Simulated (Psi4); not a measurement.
# UHF/def2-SVP run of SiCl3O (SMILES [O][Si](Cl)(Cl)Cl)

Aim: the vertical ionisation energy of SiCl3O at UHF/def2-SVP, from 2 runs. 

The results are computed with Psi4 1.11.

3 further runs of the same task are left out: 1 that didn't finish, 2 set aside as unsound or not needed.

### 1 The system as given

SiCl3O has 5 atoms, charge 0, and is taken as a doublet. As SMILES, `[O][Si](Cl)(Cl)Cl`. The shape is that of a PBE0-D4/def2-TZVP optimisation.

Bond lengths: O1–Si2 1.645 Å, Si2–Cl3 2.018 Å, Si2–Cl4 2.020 Å, Si2–Cl5 2.018 Å. Angles: O1–Si2–Cl3 111.8°, O1–Si2–Cl4 100.7°, O1–Si2–Cl5 111.8°, Cl3–Si2–Cl4 111.9°, Cl3–Si2–Cl5 108.6°, Cl4–Si2–Cl5 111.9°.

### 2 Energy and gradient at UHF/def2-SVP

The input, cl3osi.xyz:

```xyz
5
Cl3OSi
O      0.815000    -1.070800     1.039300
Si     0.038600    -0.018800     0.041000
Cl    -1.536500     0.855600     0.950500
Cl    -0.542800    -1.265500    -1.438700
Cl     1.275600     1.425900    -0.633600
```

The input, job.py:

```python
import psi4

psi4.set_memory('2200 MB')
psi4.set_num_threads(1)
psi4.core.set_output_file('run.log', False)

with open('cl3osi.xyz') as f:
    atoms = ''.join(f.readlines()[2:])
m = psi4.geometry('0 2\n' + atoms + 'symmetry c1\nno_reorient\nno_com')

psi4.set_options(dict(reference='uhf', puream=True, e_convergence=1e-09, d_convergence=1e-08, scf_type='pk', maxiter=100))

e_tot, wfn = psi4.gradient("hf/def2-SVP", return_wfn=True)
psi4.oeprop(wfn, "QUADRUPOLE", "LOWDIN_CHARGES", "MULLIKEN_CHARGES", title="HF")
print('gradient / Eh bohr^-1')
print(e_tot.np.round(6))
print(f'energy = {wfn.energy():.10f} Eh')
for k, v in sorted(psi4.core.scalar_variables().items()):
    print(f'{k:45s} {v:18.10f}')
```

Launch:

```sh
$ python job.py
```

run.log, cut to the lines that bear on the results:

```text
[...]
  Running in c1 symmetry.
[...]
  Nuclear repulsion =  433.997072395605301
[...]
  Multiplicity = 2
[...]
  Nalpha       = 37
  Nbeta        = 36
[...]
    Number of basis functions: 86
[...]
   @UHF iter   1: -1741.41567863043929   -8.46895e-02   7.82867e-03 ADIIS/DIIS
[...]
   @UHF iter  22: -1741.84849664852459   -4.22688e-10   8.89683e-09 DIIS
[...]
   @S^2 Observed:                7.554646870E-01
[...]
    Orbital Energies [Eh]
    ---------------------
    Alpha Occupied:
       1A   -104.825394     2A   -104.825353     3A   -104.824072
       4A    -68.920019     5A    -20.655892     6A    -10.590441
       7A    -10.590417     8A    -10.589123     9A     -8.064928
      10A     -8.064904    11A     -8.064005    12A     -8.062281
      13A     -8.062256    14A     -8.062099    15A     -8.062075
      16A     -8.061131    17A     -8.060698    18A     -6.278748
      19A     -4.390680    20A     -4.390143    21A     -4.389927
      22A     -1.396039    23A     -1.162164    24A     -1.124383
      25A     -1.122192    26A     -0.737878    27A     -0.708503
      28A     -0.637224    29A     -0.635989    30A     -0.583840
      31A     -0.563981    32A     -0.522217    33A     -0.517350
      34A     -0.515427    35A     -0.491203    36A     -0.487857
[...]
  @UHF Final Energy: -1741.84849664852459
   => Energetics <=
    Nuclear Repulsion Energy =            433.9970723956053007
    One-Electron Energy =               -3273.6484856430565742
    Two-Electron Energy =                1097.8029165989266858
    Total Energy =                      -1741.8484966485245877
  UHF NO Occupations:
  HONO-2 :   35  A 1.9994604
  HONO-1 :   36  A 1.9985700
[...]
  -Total Gradient:
     Atom            X                  Y                   Z
    ------   -----------------  -----------------  -----------------
       1       -0.007661977565     0.005306466527    -0.011708188792
       2        0.004614730645    -0.001344534845     0.007663667903
       3        0.004409275737    -0.001893951812    -0.003569635958
       4        0.003121004976     0.001647976478     0.006150219155
       5       -0.004483033776    -0.003715956340     0.001463937692
[...]
 Multipole Moments:
 ------------------------------------------------------------------------------------
     Multipole            Electronic (a.u.)      Nuclear  (a.u.)        Total (a.u.)
 ------------------------------------------------------------------------------------
 L = 1.  Multiply by 2.5417464519 to convert [e a0] to [Debye]
 Dipole X            :         12.3730964          -12.4769167           -0.1038204
 Dipole Y            :        -15.7058856           15.9538238            0.2479383
 Dipole Z            :         19.1463630          -19.2415694           -0.0952064
 Magnitude           :                                                    0.2851601
 L = 2.  Multiply by 1.3450342976 to convert [e a0^2] to [Debye ang]
 Quadrupole XX       :       -321.0019940          279.0401135          -41.9618805
 Quadrupole XY       :        -46.6976644           47.3451031            0.6474387
[...]
  Mulliken Charges: (a.u.)
   Center  Symbol    Alpha    Beta     Spin     Total
       1     O     4.67392  3.65969  1.01423 -0.33361
       2    SI     6.39676  6.44555 -0.04879  1.15769
       3    CL     8.63802  8.63599  0.00203 -0.27401
       4    CL     8.65329  8.62284  0.03045 -0.27613
       5    CL     8.63801  8.63593  0.00209 -0.27394
   Total alpha = 37.00000, Total beta = 36.00000, Total charge =  0.00000
  Lowdin Charges: (a.u.)
   Center  Symbol    Alpha    Beta     Spin     Total
       1     O     4.57964  3.60029  0.97936 -0.17993
[...]
```

The script printed:

```text
gradient / Eh bohr^-1
[[-0.007662  0.005306 -0.011708]
 [ 0.004615 -0.001345  0.007664]
 [ 0.004409 -0.001894 -0.00357 ]
 [ 0.003121  0.001648  0.00615 ]
 [-0.004483 -0.003716  0.001464]]
energy = -1741.8484966485 Eh
CURRENT ENERGY                                  -1741.8484966485
CURRENT REFERENCE ENERGY                        -1741.8484966485
DD SOLVATION ENERGY                                 0.0000000000
HF KINETIC ENERGY                                1741.7183099121
HF POTENTIAL ENERGY                             -3483.5668065606
HF TOTAL ENERGY                                 -1741.8484966485
HF VIRIAL RATIO                                     2.0000747461
NUCLEAR REPULSION ENERGY                          433.9970723956
ONE-ELECTRON ENERGY                             -3273.6484856431
PCM POLARIZATION ENERGY                             0.0000000000
PE ENERGY                                           0.0000000000
SCF ITERATION ENERGY                            -1741.8484966485
SCF ITERATIONS                                     22.0000000000
SCF TOTAL ENERGY                                -1741.8484966485
TWO-ELECTRON ENERGY                              1097.8029165989
```

It took 8.7 s on 1 thread of AMD EPYC 7R43 (Zen 3), shared host; peak memory 0.28 GiB.

### 3 The singlet cation: a single-point energy at HF/def2-SVP

The input, input.in:

```
memory 2200 MB

molecule mol {
  1 1
  O
  Si 1 R2
  Cl 2 R3 1 A3
  Cl 2 R4 1 A4 3 D4
  Cl 2 R5 1 A5 4 D5

  R2 = 1.645024
  R3 = 2.018095
  A3 = 111.83626
  R4 = 2.020346
  A4 = 100.6998
  D4 = -118.9779
  R5 = 2.018022
  A5 = 111.8008
  D5 = -118.99777
  symmetry c1
  no_reorient
  no_com
}

set {
  basis         def2-SVP
  reference     rhf
  puream        true
  e_convergence 1e-09
  d_convergence 1e-08
  scf_type      pk
}

e_tot, wfn = energy('hf', return_wfn=True)
oeprop(wfn, 'QUADRUPOLE', 'WIBERG_LOWDIN_INDICES', 'MULLIKEN_CHARGES')
print_variables()
```

Launch:

```sh
$ psi4 input.in input.out -n 1
```

input.out, cut to the lines that bear on the results:

```text
[...]
  Running in c1 symmetry.
[...]
  Nuclear repulsion =  433.997050235037648
[...]
  Multiplicity = 1
[...]
  Nalpha       = 36
  Nbeta        = 36
[...]
    Number of basis functions: 86
[...]
   @RHF iter   1: -1740.82508037817092    5.05908e-01   8.43235e-03 DIIS/ADIIS
[...]
   @RHF iter  24: -1741.31506391172593   -2.33740e-10   6.01542e-09 DIIS
[...]
  @RHF Final Energy: -1741.31506391172593
   => Energetics <=
    Nuclear Repulsion Energy =            433.9970502350376478
    One-Electron Energy =               -3256.2750558543511943
    Two-Electron Energy =                1080.9629417075877882
    Total Energy =                      -1741.3150639117259288
[...]
 Multipole Moments:
 ------------------------------------------------------------------------------------
     Multipole            Electronic (a.u.)      Nuclear  (a.u.)        Total (a.u.)
 ------------------------------------------------------------------------------------
 L = 1.  Multiply by 2.5417464519 to convert [e a0] to [Debye]
 Dipole X            :         -0.4239737            0.0409744           -0.3829994
 Dipole Y            :          0.2357787           -0.0227019            0.2130769
 Dipole Z            :         -0.0662266           -1.0072986           -1.0735252
 Magnitude           :                                                    1.1595459
 L = 2.  Multiply by 1.3450342976 to convert [e a0^2] to [Debye ang]
 Quadrupole XX       :       -370.5501853          335.9880862          -34.5620991
 Quadrupole XY       :          4.0011138           -5.4101597           -1.4090459
[...]
  Mulliken Charges: (a.u.)
   Center  Symbol    Alpha    Beta     Spin     Total
       1     O     3.91299  3.91299  0.00000  0.17402
       2    SI     6.48089  6.48089  0.00000  1.03822
       3    CL     8.55775  8.55775  0.00000 -0.11551
       4    CL     8.49074  8.49074  0.00000  0.01851
       5    CL     8.55762  8.55762  0.00000 -0.11525
   Total alpha = 36.00000, Total beta = 36.00000, Total charge =  1.00000
  Wiberg Bond Indices using Orthogonal Lowdin Orbitals:
[...]
```

Run time: 4.2 s. Hardware: 1 thread of AMD EPYC 7R43 (Zen 3), shared host; peak memory 0.28 GiB.

### 4 Results

At UHF/def2-SVP:

```
                                          quantity           value
                      doublet SiCl3O: total energy  -1741.84850 Eh
                     doublet SiCl3O: dipole moment          0.72 D
doublet SiCl3O: HOMO energy (highest over α and β)       -12.96 eV
 doublet SiCl3O: LUMO energy (lowest over α and β)         0.68 eV
                              doublet SiCl3O: ⟨S²⟩           0.755
          doublet SiCl3O: largest force on an atom      0.770 eV/Å
                      singlet cation: total energy  -1741.31506 Eh
                       singlet cation: HOMO energy       -18.14 eV
                       singlet cation: LUMO energy       -11.53 eV
                     singlet cation: HOMO–LUMO gap         6.60 eV
vertical ionisation energy (to the singlet cation)       14.515 eV
```

In words: Removing an electron at fixed nuclei costs 14.52 eV (335 kcal/mol). The largest force (doublet SiCl3O) is 0.77 eV/Å: the shape isn't a stationary point for this species at this level. Only the singlet of the ionised species was computed; a triplet could lie lower. Mulliken charges (doublet SiCl3O) run from -0.33 on O1 to +1.16 on Si2. Mulliken charges (singlet cation) run from -0.12 on Cl3 to +1.04 on Si2; they depend strongly on the basis.
